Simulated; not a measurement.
Task: vertical spin-state energies of CH5AsFNO, SMILES N[AsH]C(O)F, with the program through its Python package. Give the script and its output. Level of theory (for the species named): PBE0, 6-31G* basis, multiplicity 1, D4 dispersion.

```xyz
10

N    -1.1699   -1.1500    1.1048
As   -0.4546   -1.0603   -0.6521
C     0.1957    0.7895   -0.4524
O     1.1638    1.1110   -1.4993
F    -0.8367    1.6584   -0.4703
H    -1.9624   -0.3567    1.1233
H    -0.4540   -0.8252    1.7825
H     0.9325   -1.6701   -0.1653
H     0.7658    0.9075    0.5744
H     1.9030    0.5447   -1.3427
```

The script, `ch5asfno_spin.py`:
```python
import dft as az

BASIS_SET = "6-31G*"
FUNCTIONAL = "PBE0"
VDW = "d4"

GEOMETRY = """
N    -1.16990   -1.15000    1.10480
As   -0.45460   -1.06030   -0.65210
C     0.19570    0.78950   -0.45240
O     1.16380    1.11100   -1.49930
F    -0.83670    1.65840   -0.47030
H    -1.96240   -0.35670    1.12330
H    -0.45400   -0.82520    1.78250
H     0.93250   -1.67010   -0.16530
H     0.76580    0.90750    0.57440
H     1.90300    0.54470   -1.34270
"""

molecule = az.Crystal.molecule()
for line in GEOMETRY.strip().splitlines():
    symbol, *xyz = line.split()
    molecule = molecule.atom(symbol, [float(v) for v in xyz])

calculation = (
    molecule.calculation()
    .basis(gaussian=BASIS_SET)
    .functional(FUNCTIONAL, dispersion=VDW)
)
found = {}
for unpaired in [0, 2, 4]:
    r = calculation.spin("collinear", total=unpaired).run(threads=1, backend="cpu").report
    s = unpaired / 2
    found[unpaired] = r["free_energy_ev"]
    print(f"2S+1 = {unpaired + 1}: E = {found[unpaired]:.5f} eV, <S^2> = {abs(r['mean_field']['state']['spin_squared']):.3f} (pure state {s * (s + 1):.2f})")
lowest = min(found, key=found.get)
for unpaired, e in found.items():
    print(f"multiplicity {unpaired + 1}: {96.485332 * (e - found[lowest]):.1f} kJ/mol above the lowest")
```

`python ch5asfno_spin.py` gives:
```text
2S+1 = 1: E = -68189.33311 eV, <S^2> = 0.000 (pure state 0.00)
2S+1 = 3: E = -68184.54071 eV, <S^2> = 2.007 (pure state 2.00)
2S+1 = 5: E = -68179.24426 eV, <S^2> = 6.010 (pure state 6.00)
multiplicity 1: 0.0 kJ/mol above the lowest
multiplicity 3: 462.4 kJ/mol above the lowest
multiplicity 5: 973.4 kJ/mol above the lowest
```

In order: multiplicity 1 (+0.00 eV), multiplicity 3 (+4.79 eV) and multiplicity 5 (+10.09 eV), all at the one geometry.

Reading the output:
- Total energies depend on the basis set; only differences at equal settings carry meaning.
- The geometry is a force-field or estimated start, not a minimum of this method, and the basis set is short of its limit. All parts are taken at fixed geometry, without zero-point energy.
- Finished in 39 s on 1 thread of Arm Neoverse V1, with other jobs on the host, peak memory 0.41 GiB.

(Lines on the test bed's own set-up are left out of the output.)
